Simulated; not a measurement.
# SiMo3: the cost of one run

Computed with an electronic-structure code (reference: DFT r2SCAN, plane waves, PAW, scalar-relativistic, no spin polarisation, unless a step's input says otherwise).

## 1. Starting point

The structure is cubic, space group Pm-3n (No. 223). Conventional cell: a = 4.800 Å, b = 4.800 Å, c = 4.800 Å, α = 90.00°, β = 90.00°, γ = 90.00°. Mo (site symmetry -4m2) has 2 Mo at 2.40 Å and 4 Si at 2.68 Å as nearest neighbours. Si (site symmetry m-3) is surrounded by 12 Mo at 2.68 Å.

As a file:

```cif
data_structure
_symmetry_space_group_name_H-M 'P 1'
_symmetry_Int_Tables_number 1
_cell_length_a 4.8003
_cell_length_b 4.8003
_cell_length_c 4.8003
_cell_angle_alpha 90.000
_cell_angle_beta 90.000
_cell_angle_gamma 90.000
_cell_volume 110.62
loop_
_atom_site_label
_atom_site_type_symbol
_atom_site_fract_x
_atom_site_fract_y
_atom_site_fract_z
_atom_site_occupancy
Mo1 Mo 0.25000 0.00000 0.50000 1
Mo2 Mo 0.50000 0.75000 0.00000 1
Mo3 Mo 0.75000 0.00000 0.50000 1
Mo4 Mo 0.50000 0.25000 0.00000 1
Mo5 Mo 0.00000 0.50000 0.75000 1
Mo6 Mo 0.00000 0.50000 0.25000 1
Si1 Si 0.00000 0.00000 0.00000 1
Si2 Si 0.50000 0.50000 0.50000 1
```

## 2. Reference

The input, input.yaml:

```yaml
crystal:
  lattice:
    - [4.800339, 0.0, 0.0]
    - [0.0, 4.800339, 0.0]
    - [0.0, 0.0, 4.800339]
  atoms:
    - { symbol: Mo, position: [0.25, 0.0, 0.5] }
    - { symbol: Mo, position: [0.5, 0.75, 0.0] }
    - { symbol: Mo, position: [0.75, 0.0, 0.5] }
    - { symbol: Mo, position: [0.5, 0.25, 0.0] }
    - { symbol: Mo, position: [0.0, 0.5, 0.75] }
    - { symbol: Mo, position: [0.0, 0.5, 0.25] }
    - { symbol: Si, position: [0.0, 0.0, 0.0] }
    - { symbol: Si, position: [0.5, 0.5, 0.5] }
  symmetry: { tolerance: 0.0003 }
kpoints:
  mp_grid: { grid: [4, 4, 4], shift: [0, 0, 0] }
magnetization:
  spin_polarized: false
scf:
  occupations: { method: fermi_dirac, width: 0.0611 }
hamiltonian:
  pseudopotentials: { kind: paw }
  xc: r2scan
basis:
  ecutwfc: 500
output:
  forces: true
  stress: true
  eigenvalues: true
relax:
  max_steps: 40
  cell: {}
```

Run with:

```bash
dft run input.yaml --threads 1 --pin off --max-ram 2560MiB --backend cpu --events-out ev --progress --plain --runs-dir out
```

**Question.** How long does this run take on 1 thread of Intel Xeon Platinum 8488C (Sapphire Rapids), shared host, and how much memory does it need?

About 30 s, with a peak of 0.74 GiB.
